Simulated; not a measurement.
# EuFe2P2 (I4/mmm): the volume at zero pressure, part 3 of 3

Where does the pressure of EuFe2P2 (I4/mmm) vanish?

DFT r²SCAN, scalar-relativistic, plane waves, PAW. The steps go on from the part before.

### 4 Volume adjusted, run 3

File input.yaml:

```yaml
crystal:
  lattice:
    - [-1.8903372924, 1.8903372924, 5.3658483227]
    - [1.8903372924, -1.8903372924, 5.3658483227]
    - [1.8903372924, 1.8903372924, -5.3658483227]
  atoms:
    - { symbol: Eu, position: [0.0, 0.0, 0.0], spin: 7.42 }
    - { symbol: Fe, position: [0.75, 0.25, 0.5], spin: -0.09 }
    - { symbol: Fe, position: [0.25, 0.75, 0.5], spin: -0.09 }
    - { symbol: P, position: [0.6497402692, 0.6497402692, 0.0] }
    - { symbol: P, position: [0.3502597308, 0.3502597308, 0.0] }
basis:
  ecutwfc: 500
  ecutrho_ratio: 4
kpoints:
  mp_grid: { grid: [14, 14, 14] }
hamiltonian:
  xc: r2scan
scf:
  occupations: { method: gaussian, width: 0.05 }
output:
  forces: true
  stress: true
  eigenvalues: true
  populations: true
magnetization:
  spin_polarized: true
relax:
  f_tol: 0.01
  max_steps: 40
  cell: { stress_tol: 0.1, fix: [volume] }
```

Started as:

```bash
dft run input.yaml --threads 2 --pin off --max-ram 5120MiB --backend cpu --events-out ev --progress --plain --runs-dir out
```

Standard output:

```text
Warning: where an SCF of this run starts from atoms to list the orders of its open shells, Eu (site 0, from 0) starts with 6.32 μB on its 4f shell and 0.68 μB on its 5d shell, in the place of the 7.42 μB that the deck gives it: its open shells can hold no more by Hund's first rule. To start from spheres of the given moment, type scf.initial_density.shell_occupations: []
Warning: RAYON_NUM_THREADS=2 ignored (pool sized by the plan → 2); use --threads N
basis.fft_grid_basis auto: the FFT boxes are laid along the combinations [[1, 0, 1], [0, 1, 1], [0, 0, 1]] of the cell's own vectors, 3.781, 3.781 and 5.995 Å long. The dense box has 30×30×45 points. Along the cell's own vectors, as sized, it would have 45×45×45, 2.25 times as many. Of the 16 symmetry operations that the crystal satisfies within crystal.symmetry.tolerance (time reversal apart; of a slab, those that keep its plane) the dense box along the cell's own vectors carries 16, and the one as laid loses 12 of those. basis.fft_grid_basis: typed keeps the cell's own vectors: state it where this run's energies or levels are differenced outside the engine with another run's, or held beside a run that keeps those vectors.
Eu: projections on atomic orbitals take those of the free atom [Kr 4d10] 4f7 5s2 5p6 5d0 6s2, of charge +0.00 (hamiltonian.pseudopotentials.projection_atoms); the dataset's partial waves leave at most 1.0e-3 of an orbital's norm unspanned inside its sphere
Engine: dft, aarch64-unknown-linux-gnu
Pseudopotentials: kind: paw
Pseudopotential: Eu, paw, valence charge 17, recommended cutoff 500 eV (meta_gga), Eu.paw
Pseudopotential: Fe, paw, valence charge 16, recommended cutoff 500 eV (meta_gga), Fe.paw
Pseudopotential: P, paw, valence charge 5, recommended cutoff 500 eV (meta_gga), P.paw
Functional definition: r2SCAN
  parameter k0 = 0.174
  parameter k1 = 0.065
  parameter a1 = 4.9479
  exchange = r2scan_x(k0 = k0, k1 = k1, a1 = a1)
  correlation = r2scan_c
Crystal: 5 atoms, lattice volume = 76.697 Å³
Basis set: ecut = 500 eV, 1935 PW (Γ), FFT grids on a1+a3, a2+a3, a3, exchange–correlation on 120×120×180 points (64 copies of the dense FFT grid, shifted against one another)
Bands: 40, of which v1, the nominal top of the filled ones, is band 30 counted from 1 (29 counted from 0)
Symmetry: 16 space group operations
Space group: I4/mmm (ITA 139), of the structure as read, at distance tolerance 4.2e-5 Å
Magnetic group: BNS 139.531 (UNI 1191), of the structure as read, at distance tolerance 4.2e-5 Å
k-points: 244 of 2744
Non-local potential: Eu, projectors of the file, l = 0: 3, l = 1: 2, l = 2: 2, l = 3: 3
Non-local potential: Fe, projectors of the file, l = 0: 3, l = 1: 2, l = 2: 3, l = 3: 1
Non-local potential: P, projectors of the file, l = 0: 2, l = 1: 2, l = 2: 2
PAW form: soft (Blöchl's): semilocal exchange-correlation on the pseudo side does not see the compensation charge
PAW frozen core: Eu, regenerated for the run's functional (the file was generated under x = pbe(κ = 0.804, μ = 0.2195149727645171), c = pbe(β = 0.06672455060314922))
PAW frozen core: Fe, regenerated for the run's functional (the file was generated under x = pbe(κ = 0.804, μ = 0.2195149727645171), c = pbe(β = 0.06672455060314922))
PAW frozen core: P, regenerated for the run's functional (the file was generated under x = pbe(κ = 0.804, μ = 0.2195149727645171), c = pbe(β = 0.06672455060314922))
PAW one-centre angular grid: Eu, 2702 points (default); XC on 160 Gauss nodes
PAW one-centre angular grid: Fe, 590 points (default); XC on 160 Gauss nodes
PAW one-centre angular grid: P, 302 points (default); XC on 160 Gauss nodes
Initial density: superposition of atomic densities (chi_scale 0.1, normalization cell)
Starting moments: Σ|m| = 7.6 μB on 3 of 5 sites
Initial wavefunctions: pseudopotential atomic-orbital guess
Functional: x = r2scan, c = r2scan; τ floored in thin density (d = 2e-4 eV/Å³)
SCF iter   1: F=—  HF=-19270.521900 eV  |F-HF|=—  |Δ(HF+E_count)|=         —  Δρ=4.21e-2 (↑4.21e-2 ↓3.82e-2)  dr2=2.71e0  dr2_τ=3.85e-2  dr2_m=2.80e-1  M=6.554 μB ∫|m|=7.031 μB  β_m=1.00  ethr=3.10e-3  ⟨swp⟩=7.3  Hψ=83502  notcnv=0  defer=1
Mixer restart at iter 1: flushing history
preconditioner: auto → Kerker (q_TF=auto, 2.612 Å⁻¹)  [metal: Δε(μ)=0.000 eV  Ē_g=9.859 eV  σ=0.050 eV  W_gap=0.01  n_scr=24 (ndim 8)  ℏωp=27.1 eV  f_vac=0.000  D(μ)=4.64/eV (n_scr^D=32)]
spin=Collinear: Kerker preconditioning applied to the charge; magnetization (m = ρ↑ − ρ↓) channel mixes plain (no charge-response kernel on spin).
SCF iter   2: F=—  HF=-19270.680826 eV  |F-HF|=—  |Δ(HF+E_count)|=   1.59e-1  Δρ=1.78e-2 (↑1.78e-2 ↓1.74e-2)  dr2=1.98e0  dr2_τ=6.38e-3  dr2_m=1.60e-3  M=6.500 μB ∫|m|=6.983 μB  β_m=1.00  ethr=3.10e-3  ⟨swp⟩=2.4  Hψ=36005  notcnv=0  defer=1086  κ⁻¹=1.0e0(r=1)
SCF iter   3: F=—  HF=-19271.720331 eV  |F-HF|=—  |Δ(HF+E_count)|=    1.04e0  Δρ=1.65e-2 (↑1.65e-2 ↓1.58e-2)  dr2=2.04e0  dr2_τ=2.67e-3  dr2_m=5.92e-4  M=6.516 μB ∫|m|=6.973 μB  β_m=1.00  ethr=3.10e-3  ⟨swp⟩=2.0  Hψ=23934  notcnv=0  defer=1089  κ⁻¹=7.5e-3(r=2)
SCF iter   4: F=—  HF=-19273.783335 eV  |F-HF|=—  |Δ(HF+E_count)|=    2.06e0  Δρ=1.12e-2 (↑1.12e-2 ↓1.12e-2)  dr2=1.35e0  dr2_τ=1.82e-3  dr2_m=6.96e-4  M=6.571 μB ∫|m|=6.998 μB  β_m=1.00  ethr=3.10e-3  ⟨swp⟩=3.0  Hψ=30701  notcnv=0  defer=1086  κ⁻¹=5.4e-3(r=3)
SCF iter   5: F=—  HF=-19272.897275 eV  |F-HF|=—  |Δ(HF+E_count)|=   8.86e-1  Δρ=1.21e-2 (↑1.21e-2 ↓1.08e-2)  dr2=2.50e-1  dr2_τ=4.12e-3  dr2_m=1.25e-3  M=6.725 μB ∫|m|=7.121 μB  β_m=1.00  ethr=2.29e-3  ⟨swp⟩=3.9  Hψ=40571  notcnv=0  defer=1105  κ⁻¹=2.3e-3(r=4)
SCF iter   6: F=—  HF=-19274.083391 eV  |F-HF|=—  |Δ(HF+E_count)|=         —  Δρ=3.93e-3 (↑3.68e-3 ↓3.93e-3)  dr2=3.47e-2  dr2_τ=6.07e-4  dr2_m=2.47e-4  M=6.736 μB ∫|m|=7.203 μB  β_m=1.00  ethr=4.23e-4  ⟨swp⟩=3.5  Hψ=44953  notcnv=0  defer=1115
Mixer restart at iter 6: flushing history
SCF iter   7: F=—  HF=-19274.136443 eV  |F-HF|=—  |Δ(HF+E_count)|=   5.31e-2  Δρ=5.19e-3 (↑5.19e-3 ↓4.51e-3)  dr2=7.17e-2  dr2_τ=2.77e-4  dr2_m=1.69e-4  M=6.745 μB ∫|m|=7.233 μB  β_m=1.00  ethr=5.89e-5  ⟨swp⟩=2.3  Hψ=28389  notcnv=0  defer=1115  κ⁻¹=1.0e0(r=1)
SCF iter   8: F=—  HF=-19274.130605 eV  |F-HF|=—  |Δ(HF+E_count)|=   5.84e-3  Δρ=5.22e-3 (↑5.22e-3 ↓4.54e-3)  dr2=7.17e-2  dr2_τ=2.78e-4  dr2_m=1.71e-4  M=6.744 μB ∫|m|=7.231 μB  β_m=1.00  ethr=5.89e-5  ⟨swp⟩=1.0  Hψ=19521  notcnv=0  defer=1115  κ⁻¹=3.3e-4(r=2)
SCF iter   9: F=—  HF=-19274.198826 eV  |F-HF|=—  |Δ(HF+E_count)|=   6.82e-2  Δρ=3.65e-3 (↑3.65e-3 ↓3.53e-3)  dr2=4.59e-2  dr2_τ=2.08e-4  dr2_m=7.29e-5  M=6.753 μB ∫|m|=7.242 μB  β_m=1.00  ethr=5.89e-5  ⟨swp⟩=2.4  Hψ=29071  notcnv=0  defer=1115  κ⁻¹=1.5e-4(r=3)
SCF iter  10: F=—  HF=-19274.258262 eV  |F-HF|=—  |Δ(HF+E_count)|=   5.94e-2  Δρ=3.05e-3 (↑3.05e-3 ↓1.94e-3)  dr2=2.59e-2  dr2_τ=7.81e-5  dr2_m=5.08e-4  M=6.763 μB ∫|m|=7.252 μB  β_m=1.00  ethr=5.89e-5  ⟨swp⟩=2.9  Hψ=34115  notcnv=0  defer=1113  κ⁻¹=1.4e-4(r=4)
SCF iter  11: F=—  HF=-19274.277056 eV  |F-HF|=—  |Δ(HF+E_count)|=   1.88e-2  Δρ=1.63e-3 (↑1.63e-3 ↓8.02e-4)  dr2=4.55e-3  dr2_τ=8.70e-5  dr2_m=4.59e-4  M=6.766 μB ∫|m|=7.245 μB  β_m=1.00  ethr=4.38e-5  ⟨swp⟩=3.0  Hψ=36355  notcnv=0  defer=1116  κ⁻¹=3.8e-5(r=5)
SCF iter  12: F=—  HF=-19274.279658 eV  |F-HF|=—  |Δ(HF+E_count)|=   2.60e-3  Δρ=4.14e-4 (↑4.14e-4 ↓4.13e-4)  dr2=5.04e-4  dr2_τ=5.16e-6  dr2_m=1.06e-5  M=6.766 μB ∫|m|=7.242 μB  β_m=1.00  ethr=7.71e-6  ⟨swp⟩=2.6  Hψ=37406  notcnv=0  defer=1313  κ⁻¹=2.6e-5(r=6)
SCF iter  13: F=—  HF=-19274.279442 eV  |F-HF|=—  |Δ(HF+E_count)|=   2.16e-4  Δρ=4.43e-4 (↑4.43e-4 ↓3.09e-4)  dr2=4.06e-4  dr2_τ=2.11e-6  dr2_m=9.81e-6  M=6.763 μB ∫|m|=7.241 μB  β_m=1.00  ethr=8.55e-7  ⟨swp⟩=2.1  Hψ=32035  notcnv=0  defer=1308  κ⁻¹=2.6e-5(r=7)
SCF iter  14: F=—  HF=-19274.279708 eV  |F-HF|=—  |Δ(HF+E_count)|=   2.66e-4  Δρ=1.59e-4 (↑1.59e-4 ↓1.32e-4)  dr2=4.99e-5  dr2_τ=7.36e-7  dr2_m=1.08e-6  M=6.760 μB ∫|m|=7.240 μB  β_m=1.00  ethr=6.88e-7  ⟨swp⟩=2.0  Hψ=31206  notcnv=0  defer=1336  κ⁻¹=2.2e-5(r=8)
SCF iter  15: F=—  HF=-19274.279713 eV  |F-HF|=—  |Δ(HF+E_count)|=   4.46e-6  Δρ=9.32e-5 (↑9.32e-5 ↓5.74e-5)  dr2=1.64e-5  dr2_τ=1.74e-7  dr2_m=5.91e-7  M=6.760 μB ∫|m|=7.238 μB  β_m=1.00  ethr=8.46e-8  ⟨swp⟩=2.0  Hψ=29935  notcnv=0  defer=1372  κ⁻¹=5.2e-5(r=8)
SCF iter  16: F=—  HF=-19274.279717 eV  |F-HF|=—  |Δ(HF+E_count)|=   4.83e-6  Δρ=9.01e-5 (↑9.01e-5 ↓6.72e-5)  dr2=1.38e-5  dr2_τ=9.17e-8  dr2_m=8.38e-7  M=6.760 μB ∫|m|=7.237 μB  β_m=1.00  ethr=2.78e-8  ⟨swp⟩=2.1  Hψ=28509  notcnv=0  defer=1373  κ⁻¹=1.6e-5(r=8)
SCF iter  17: F=—  HF=-19274.279743 eV  |F-HF|=—  |Δ(HF+E_count)|=   2.58e-5  Δρ=5.49e-5 (↑5.39e-5 ↓5.49e-5)  dr2=6.33e-6  dr2_τ=4.11e-8  dr2_m=1.29e-8  M=6.759 μB ∫|m|=7.237 μB  β_m=1.00  ethr=2.33e-8  ⟨swp⟩=2.0  Hψ=30052  notcnv=0  defer=1374  κ⁻¹=8.1e-6(r=8)
SCF iter  18: F=—  HF=-19274.279747 eV  |F-HF|=—  |Δ(HF+E_count)|=   3.70e-6  Δρ=3.23e-5 (↑3.23e-5 ↓2.67e-5)  dr2=1.39e-6  dr2_τ=2.19e-8  dr2_m=2.88e-8  M=6.759 μB ∫|m|=7.237 μB  β_m=1.00  ethr=1.07e-8  ⟨swp⟩=2.1  Hψ=27041  notcnv=0  defer=1374  κ⁻¹=8.0e-6(r=8)
SCF iter  19: F=—  HF=-19274.279748 eV  |F-HF|=—  |Δ(HF+E_count)|=   1.52e-6  Δρ=1.89e-5 (↑1.89e-5 ↓7.93e-6)  dr2=3.18e-7  dr2_τ=1.94e-9  dr2_m=4.91e-8  M=6.759 μB ∫|m|=7.237 μB  β_m=1.00  ethr=2.35e-9  ⟨swp⟩=2.0  Hψ=33946  notcnv=0  defer=1374  κ⁻¹=3.4e-6(r=8)
SCF iter  20: F=—  HF=-19274.279749 eV  |F-HF|=—  |Δ(HF+E_count)|=   2.67e-7  Δρ=6.90e-6 (↑6.90e-6 ↓5.26e-6)  dr2=4.90e-8  dr2_τ=8.95e-10  dr2_m=5.49e-9  M=6.759 μB ∫|m|=7.237 μB  β_m=1.00  ethr=5.39e-10  ⟨swp⟩=2.0  Hψ=28209  notcnv=0  defer=1374  κ⁻¹=2.2e-5(r=8)
SCF iter  21: F=—  HF=-19274.279749 eV  |F-HF|=—  |Δ(HF+E_count)|=   1.73e-7  Δρ=4.12e-6 (↑4.12e-6 ↓3.58e-6)  dr2=2.71e-8  dr2_τ=3.06e-10  dr2_m=3.70e-10  M=6.759 μB ∫|m|=7.237 μB  β_m=1.00  ethr=8.31e-11  ⟨swp⟩=2.0  Hψ=31734  notcnv=0  defer=1374  κ⁻¹=5.4e-6(r=8)
SCF iter  22: F=—  HF=-19274.279749 eV  |F-HF|=—  |Δ(HF+E_count)|=   2.28e-8  Δρ=3.42e-6 (↑3.42e-6 ↓1.22e-6)  dr2=1.29e-8  dr2_τ=7.49e-11  dr2_m=1.92e-9  M=6.759 μB ∫|m|=7.237 μB  β_m=1.00  ethr=4.60e-11  ⟨swp⟩=2.4  Hψ=29661  notcnv=0  defer=1374  κ⁻¹=3.3e-5(r=8)
SCF iter  23: F=-19274.279749 eV  HF=-19274.279749 eV  |F-HF|=1.95e-8  |Δ(HF+E_count)|=   2.25e-8  Δρ=2.93e-6 (↑2.93e-6 ↓2.40e-6)  dr2=2.53e-8  dr2_τ=5.38e-11  dr2_m=2.03e-10  M=6.759 μB ∫|m|=7.237 μB  ethr=2.19e-11  ⟨swp⟩=11.8  Hψ=93211  notcnv=0
SCF 1 converged in 23 iterations: F = -19274.279749 eV  dr2 = 2.53e-8
relax step   1: F+E_penalty+E_count = -19274.27974887 eV  Δ(F+E_penalty+E_count) = +0.000e0 eV  max|allowed force component| = 3.898e-2 eV/Å  Δτ_max = 0.0000 Å  P = -0.331 GPa  Ω = 76.697 Å³  fix = [volume]  reactions: volume -0.331 GPa  (23 SCF iters, dr2 threshold 1.00e-7 eV, accepted)
[... 20 lines left out ...]
relax step   2: F+E_penalty+E_count = -19274.27996716 eV  Δ(F+E_penalty+E_count) = -2.183e-4 eV  max|allowed force component| = 1.925e-2 eV/Å  Δτ_max = 0.0015 Å  P = -0.190 GPa  Ω = 76.697 Å³  energy of the carried Pulay correction = -7.740e-18 eV  fix = [volume]  reactions: volume -0.190 GPa  (13 SCF iters, dr2 threshold 9.50e-8 eV, accepted)
[... 17 lines left out ...]
relax step   3: F+E_penalty+E_count = -19274.28003130 eV  Δ(F+E_penalty+E_count) = -6.414e-5 eV  max|allowed force component| = 6.567e-4 eV/Å  Δτ_max = 0.0014 Å  P = -0.060 GPa  Ω = 76.697 Å³  fix = [volume]  reactions: volume -0.060 GPa  (13 SCF iters, dr2 threshold 2.32e-8 eV, accepted)
[... 22 lines left out ...]
relax step   4: F+E_penalty+E_count = -19274.28003805 eV  Δ(F+E_penalty+E_count) = -6.747e-6 eV  max|allowed force component| = 6.590e-4 eV/Å  Δτ_max = 0.0000 Å  P = -0.060 GPa  Ω = 76.697 Å³  fix = [volume]  reactions: volume -0.060 GPa  stress off target by 1.47e-4 GPa on what of the cell is left free  SCF on the basis re-selected at this cell (its energy is not comparable with the rows above)  (17 SCF iters)
basis re-selected at this cell: Δ(F+E_penalty+E_count) = -6.747e-6 eV, ΔP = -0.000 GPa vs the last step (what re-selecting the basis moved, of the pressure what is left beyond the Pulay correction that the steps carried, after the strain that the cell walked since its last selection, with what the two solves' SCF thresholds leave and, on support functions, any second-order correction that the steps lacked; it is no measure of the basis error at this ecutwfc). This SCF's stress stands 1.47e-4 GPa from its target on what of the cell is left free (relax.cell.stress_tol is 1.00e-1 GPa) and its largest allowed force component is 6.59e-4 eV/Å (relax.f_tol is 1.00e-2 eV/Å): within both
SCF converged after 17 iterations
Stability not checked: this state was not tested for a lower state beside it, because the mixer in use, unlike msr1, does not test its closes by its own steps (another_mixer; see scf.mixing.algorithm and scf.lower_state_search)
Magnetization: 6.7573 μB (32.8787 up, 26.1213 down)
Absolute magnetization: 7.2402 μB (∫|ρ↑−ρ↓|, with the PAW one-centre terms)
Spin contamination: 0.2166 ħ² per cell (⟨S²⟩ above its minimum at these occupations)
Per-site moments (μB) at R_I (Å): [(6.744311645622196, 1.2869589603795364), (-0.08619462419239327, 0.8963353586988093), (-0.08619462419239327, 0.8963353586988093), (-0.022160926113404984, 0.8963353586988095), (-0.022160926113404762, 0.8963353586988093)]
Free energy (F): -19274.280038 eV
Harris-Foulkes:  -19274.280038 eV  (|F-HF|=1.09e-11)
Internal energy: -19274.276466 eV  (E = F + TS)
E sigma→0 (E₀):  -19274.278252 eV
Entropy (-TS):   -0.003572 eV (-0.714 meV/atom)
Fermi energy:    14.837394 eV
--- Per-component energies (eV) ---
  E_band       = -462.806005
  E_kinetic    = 1222.376176
  E_local      = -7774.868793  (includes V_loc(G=0)·N_el)
  E_nonlocal   = 962.624040
  E_hartree    = 3328.262338
  E_xc         = -524.729849
  E_vxc        = -707.764013  (∫ρ·V_xc dr)
  E_paw        = -10307.332578  (= ΣΔE_a)
  E_vpaw       = -866.004577  (= ΣTr[D̂ρ^β])
  E_aug_tail   = 0.000523  (compensation charges beyond the density's cutoff)
  E_vtau       = 44.306248  (kinetic-family band-sum trace: ∫τ·v_τ [+ j·A + Jᵃ·Aᵃ] dr)
  E_ewald      = -6180.128433
  E_core_change = -0.479891  (= ΣΔE_core)
  E_smearing   = -0.003572  (= −TS)
  E_closure    = 0.000000  (closes the sum)
  Σ components = -19274.280038   (vs F -19274.280038, Δ=0.00e0)
--- Forces (eV/Å), atoms counted from 1 ---
  atom   1  Eu    -0.00000000    -0.00000000     0.00000000
  atom   2  Fe    -0.00000000    -0.00000000     0.00000000
  atom   3  Fe     0.00000000    -0.00000000    -0.00000000
  atom   4  P     -0.00000000    -0.00000000    -0.00065904
  atom   5  P      0.00000000     0.00000000     0.00065904
  max |Σ_I F_I| component: 6.94e-18 eV/Å
--- Stress (GPa, compression-positive) ---
       -0.060074       0.000000       0.000000
        0.000000      -0.060074      -0.000000
        0.000000      -0.000000      -0.059854
  P = ⅓ Tr σ = -0.0600 GPa (-0.600 kbar)
--- Band table (eV; the first three rows and the last of 488) ---
  k-point 0 ↑: bands = ["-75.1002", "-75.0735", "-40.0166", "-40.0166", "-39.8851", "-39.8851", "-39.6609", "-39.6292", "-27.7999", "-5.9769", "-5.8618", "-5.8618", "1.1876", "3.8745", "8.3385", "10.3712", "10.5087", "10.5087", "11.1223", "11.1223", "11.7658", "13.6206", "14.0496", "14.2168", "14.2907", "14.2907", "14.3470", "14.3795", "14.4585", "14.4585", "14.5928", "14.5928", "14.7151", "14.7953", "15.6827", "17.8898", "17.8898", "18.9943", "19.5004", "19.5784"]
[... 3 lines left out ...]
--- Relaxed structure (3 steps of the walk, 3 accepted, 1 SCFs on fresh bases) ---
  F+E_penalty+E_count = -19274.28003805 eV   max|allowed force component| = 6.590e-4 eV/Å   (the final SCF, on the basis selected at the relaxed cell)
  cell:  # Å, volume = 76.6968 Å³
    - [-1.888015982088199, 1.888015982088199, 5.379051024738688]
    - [1.888015982088199, -1.888015982088199, 5.379051024738688]
    - [1.888015982088199, 1.888015982088199, -5.379051024738688]
  atoms:
    - { symbol: Eu, position: [-4.041121206869855e-21, -4.0411212068699635e-21, -8.023276254997655e-35] }
    - { symbol: Fe, position: [0.75, 0.25, 0.49999999999999994] }
    - { symbol: Fe, position: [0.25, 0.75, 0.49999999999999994] }
    - { symbol: P, position: [0.650014209785236, 0.650014209785236, 5.65638599534973e-35] }
    - { symbol: P, position: [0.34998579021476395, 0.34998579021476395, 3.9132359325633857e-35] }
--- Löwdin populations: 5 sites ---
  site symbol       q [e]    m [muB]
     0     Eu     17.1079     6.9943
     1     Fe     15.7259    -0.0874
     2     Fe     15.7259    -0.0874
     3      P      4.9379    -0.0422
     4      P      4.9379    -0.0422
  spilling = 0.009568 (of n_electrons = 59.000000)
```

Run time: 21 min. Hardware: 2 threads of Arm Neoverse N1, shared host; peak memory 1.6 GiB.

How the relaxation went:

| step | energy from step 1 (meV/atom) | largest force component (eV/Å) | pressure (GPa) | volume (Å³/atom) |
| --- | --- | --- | --- | --- |
| 1 | 0.0 | 0.039 | -0.33 | 15.339 |
| 2 | 0.0 | 0.019 | -0.19 | 15.339 |
| 3 | -0.1 | 0.001 | -0.06 | 15.339 |
| 4 | -0.1 | 0.001 | -0.06 | 15.339 |

Step 1 is the start. Step 4 repeats the geometry before it on a plane-wave basis chosen anew for the final cell, which leaves the energy as it was. The run keeps the 16 symmetry operations that it found, so it can't reach a distortion that breaks them.

This gives: volume 15.339 Å³/atom, pressure -0.06 GPa, metallic, moments in the atoms' spheres Eu 6.74; Fe -0.09 μB.

### 5 The runs together

| run | functional | volume (Å³/atom) | pressure (GPa) | energy from the first of its functional (meV/atom) | k mesh |
| --- | --- | --- | --- | --- | --- |
| 1 | PBE | 15.278 | 0.11 | 0.0 | 8×8×8 |
| 2 | r2SCAN | 15.278 | 0.25 | 0.0 | 14×14×14 |
| 3 | r2SCAN | 15.339 | -0.06 | 0.0 | 14×14×14 |

The functional changes along the chain: a cheaper one finds the volume first.

### 6 Outcome

This closing draws on all 3 parts. Changes of volume or cell count from the first structure of part 1.

| quantity | value |
| --- | --- |
| volume | 15.339 Å³/atom |
| pressure | -0.06 GPa |
| conventional cell | a = 3.776 Å, b = 3.776 Å, c = 10.758 Å, α = 90.00°, β = 90.00°, γ = 90.00° |
| gap on the mesh | none (metal) |
| moments in the spheres | Eu 6.74; Fe -0.09 μB |

In words: The volume went from 16.38 to 15.34 Å³/atom (-6.4 %), where 0.06 GPa is left. Only the order of the starting moments is followed; others weren't tried in this session. No U acts on the 4f shell, so its levels can lie too near the Fermi level. Spin–orbit coupling is left out, though the cell holds Eu; it splits the 4f levels.
